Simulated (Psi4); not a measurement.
# HSE06/def2-TZVP (core potential) run of BaO (SMILES [O][Ba])

Aim: the vertical ionisation energy of BaO at HSE06/def2-TZVP (core potential), from 2 runs. 

The calculation is run with Psi4 1.11.

1 further run of the same task is left out (it didn't finish).

## (1) Starting point

BaO has 2 atoms, charge 0, and is taken as a singlet. As SMILES, `[O][Ba]`. The coordinates come from a PBE0-D4/def2-TZVP relaxation.

Bond lengths: O1–Ba2 1.925 Å.

## (2) Energy and forces at HSE06/def2-TZVP (core potential)

Input file calc.py:

```python
import psi4

psi4.set_memory(1600000000)
psi4.set_num_threads(1)
psi4.core.set_output_file('bao.out', False)

molecule = psi4.geometry("""
0 1
O      0.000000     0.000000     0.087670
Ba     0.000000     0.000000     2.013040
symmetry c1
no_reorient
no_com
""")

psi4.set_options({
    'basis': 'def2-TZVP',
    'reference': 'rks',
    'puream': True,
    'e_convergence': 1e-09,
    'd_convergence': 1e-08,
    'scf_type': 'pk',
    'dft_radial_points': 99,
    'dft_spherical_points': 590,
})

e_tot, wfn = psi4.gradient('HSE06', return_wfn=True)
psi4.oeprop(wfn, 'QUADRUPOLE', 'LOWDIN_CHARGES', 'DIPOLE')
print('gradient / Eh bohr^-1')
print(e_tot.np.round(6))
print(f'energy = {wfn.energy():.10f} Eh')
for k, v in sorted(psi4.core.scalar_variables().items()):
    print(f'{k:45s} {v:18.10f}')
```

Launch:

```bash
$ python calc.py
```

bao.out:

```text
[...]
    !!!  WARNING: ECP capability is in beta. Please check occupations closely.  !!!
[...]
  Running in c1 symmetry.
[...]
  Nuclear repulsion =   21.987554004477058
[...]
  Multiplicity = 1
[...]
  Nalpha       = 9
  Nbeta        = 9
[...]
    Number of basis functions: 71
[...]
   @RKS iter   1:  -100.10307423807619    1.03588e-01   1.63800e-02 DIIS/ADIIS
[...]
   @RKS iter  12:  -100.67747326737108   -3.31113e-12   8.39740e-10 DIIS
[...]
    Orbital Energies [Eh]
    ---------------------
    Doubly Occupied:
       1A    -19.035587     2A     -1.235039     3A     -0.828724
       4A     -0.640698     5A     -0.640698     6A     -0.552754
       7A     -0.188724     8A     -0.188724     9A     -0.159070
[...]
  @RKS Final Energy:  -100.67747326737108
   => Energetics <=
    Nuclear Repulsion Energy =             21.9875540044770581
    One-Electron Energy =                -191.3922144410771011
    Two-Electron Energy =                  78.4547490631458828
    DFT Exchange-Correlation Energy =      -9.7275618939169313
    Empirical Dispersion Energy =           0.0000000000000000
    VV10 Nonlocal Energy =                  0.0000000000000000
    Total Energy =                       -100.6774732673710844
[...]
  -Total Gradient:
     Atom            X                  Y                   Z
    ------   -----------------  -----------------  -----------------
       1        0.000000000514    -0.000000000213     0.001967158293
       2       -0.000000000496     0.000000000146    -0.001587178329
[...]
 Multipole Moments:
 ------------------------------------------------------------------------------------
     Multipole            Electronic (a.u.)      Nuclear  (a.u.)        Total (a.u.)
 ------------------------------------------------------------------------------------
 L = 1.  Multiply by 2.5417464519 to convert [e a0] to [Debye]
 Dipole X            :         -0.0000000            0.0000000           -0.0000000
 Dipole Y            :          0.0000000            0.0000000            0.0000000
 Dipole Z            :        -36.3496989           39.3663211            3.0166222
 Magnitude           :                                                    3.0166222
 L = 2.  Multiply by 1.3450342976 to convert [e a0^2] to [Debye ang]
 Quadrupole XX       :        -19.3342381            0.0000000          -19.3342381
 Quadrupole XY       :          0.0000000            0.0000000            0.0000000
[...]
```

Standard output:

```text
gradient / Eh bohr^-1
[[ 0.       -0.        0.001967]
 [-0.        0.       -0.001587]]
energy = -100.6774732674 Eh
CURRENT ENERGY                                   -100.6774732674
CURRENT REFERENCE ENERGY                         -100.6774732674
DD SOLVATION ENERGY                                 0.0000000000
DFT FUNCTIONAL TOTAL ENERGY                      -100.6774732674
DFT TOTAL ENERGY                                 -100.6774732674
DFT VV10 ENERGY                                     0.0000000000
DFT XC ENERGY                                      -9.7275618939
GRID ELECTRONS ALPHA                                9.0000000981
GRID ELECTRONS BETA                                 9.0000000981
GRID ELECTRONS TOTAL                               18.0000001962
NUCLEAR REPULSION ENERGY                           21.9875540045
ONE-ELECTRON ENERGY                              -191.3922144411
PCM POLARIZATION ENERGY                             0.0000000000
PE ENERGY                                           0.0000000000
SCF ITERATION ENERGY                             -100.6774732674
SCF ITERATIONS                                     12.0000000000
SCF TOTAL ENERGY                                 -100.6774732674
TWO-ELECTRON ENERGY                                78.4547490631
XC GRID RADIAL POINTS                              99.0000000000
XC GRID SPHERICAL POINTS                          590.0000000000
XC GRID TOTAL POINTS                           111889.0000000000
```

It took 24 s on 1 thread of AMD EPYC 7R43 (Zen 3), shared host; peak memory 0.47 GiB.

## (3) The doublet cation

Input file calc.in:

```
memory 1600 mb

molecule system {
  1 2
  O      0.00000000     0.00000000     0.16567229
  Ba     0.00000000     0.00000000     3.80409428
  units bohr
  symmetry c1
  no_reorient
  no_com
}

set globals {
  reference uks
  puream true
  e_convergence 1e-09
  d_convergence 1e-08
  scf_type pk
  dft_radial_points 99
  dft_spherical_points 590
  maxiter 100
}

energy_value, wavefunction = gradient('hse06/def2-TZVP', return_wfn=True)
print_variables()
```

Launch:

```bash
$ psi4 -n 1 calc.in calc.out
```

calc.out:

```text
[...]
    !!!  WARNING: ECP capability is in beta. Please check occupations closely.  !!!
[...]
  Running in c1 symmetry.
[...]
  Nuclear repulsion =   21.987554005520945
[...]
  Multiplicity = 2
[...]
  Nalpha       = 9
  Nbeta        = 8
[...]
    Number of basis functions: 71
[...]
   @UKS iter   1:  -100.19485219135414    1.17665e-02   1.03876e-02 ADIIS/DIIS
[...]
   @UKS iter  12:  -100.43164651445255   -3.69482e-12   2.58422e-09 DIIS
[...]
   @S^2 Observed:                7.543350362E-01
[...]
    Orbital Energies [Eh]
    ---------------------
    Alpha Occupied:
       1A    -19.390759     2A     -1.521698     3A     -1.172097
       4A     -0.911142     5A     -0.911142     6A     -0.868063
       7A     -0.529430     8A     -0.509034     9A     -0.509034
    Alpha Virtual:
      10A     -0.227148    11A     -0.197388    12A     -0.197388
      13A     -0.167773    14A     -0.167773    15A     -0.150753
      16A     -0.121845    17A     -0.121845    18A     -0.090761
      19A     -0.062034    20A     -0.041826    21A     -0.041826
      22A     -0.031733    23A     -0.031733    24A     -0.031144
      25A     -0.027283    26A     -0.027277    27A     -0.015731
[...]
  @UKS Final Energy:  -100.43164651445255
   => Energetics <=
    Nuclear Repulsion Energy =             21.9875540055209449
    One-Electron Energy =                -186.0781510415498019
    Two-Electron Energy =                  73.1575170774605681
    DFT Exchange-Correlation Energy =      -9.4985665558842545
    Empirical Dispersion Energy =           0.0000000000000000
    VV10 Nonlocal Energy =                  0.0000000000000000
    Total Energy =                       -100.4316465144525523
[...]
 Multipole Moments:
 ------------------------------------------------------------------------------------
     Multipole            Electronic (a.u.)      Nuclear  (a.u.)        Total (a.u.)
 ------------------------------------------------------------------------------------
 L = 1.  Multiply by 2.5417464519 to convert [e a0] to [Debye]
 Dipole X            :          0.0000002            0.0000000            0.0000002
 Dipole Y            :         -0.0000001            0.0000000           -0.0000001
 Dipole Z            :        -34.0021558           39.3663211            5.3641654
 Magnitude           :                                                    5.3641654
[...]
  -Total Gradient:
     Atom            X                  Y                   Z
    ------   -----------------  -----------------  -----------------
       1       -0.000000006821     0.000000004051     0.048828124189
       2        0.000000006753    -0.000000003978    -0.048568496094
[...]
```

Wall time 26 s (1 thread of AMD EPYC 7R43 (Zen 3), shared host); peak memory 0.48 GiB.

## (4) Results

At HSE06/def2-TZVP (core potential):

| quantity | value |
| --- | --- |
| singlet BaO: total energy | -100.67747 Eh |
| singlet BaO: dipole moment | 7.67 D |
| singlet BaO: HOMO energy | -4.33 eV |
| singlet BaO: LUMO energy | -1.53 eV |
| singlet BaO: HOMO–LUMO gap | 2.80 eV |
| singlet BaO: largest force on an atom | 0.101 eV/Å |
| doublet cation: total energy | -100.43165 Eh |
| doublet cation: HOMO energy (highest over α and β) | -13.24 eV |
| doublet cation: LUMO energy (lowest over α and β) | -9.20 eV |
| doublet cation: ⟨S²⟩ | 0.754 |
| doublet cation: largest force on an atom | 2.511 eV/Å |
| vertical ionisation energy (to the doublet cation) | 6.689 eV |

Removing an electron at fixed nuclei costs 6.69 eV (645 kJ/mol). −ε(HOMO) before ionisation, 4.33 eV, is 2.36 eV below this ionisation energy.
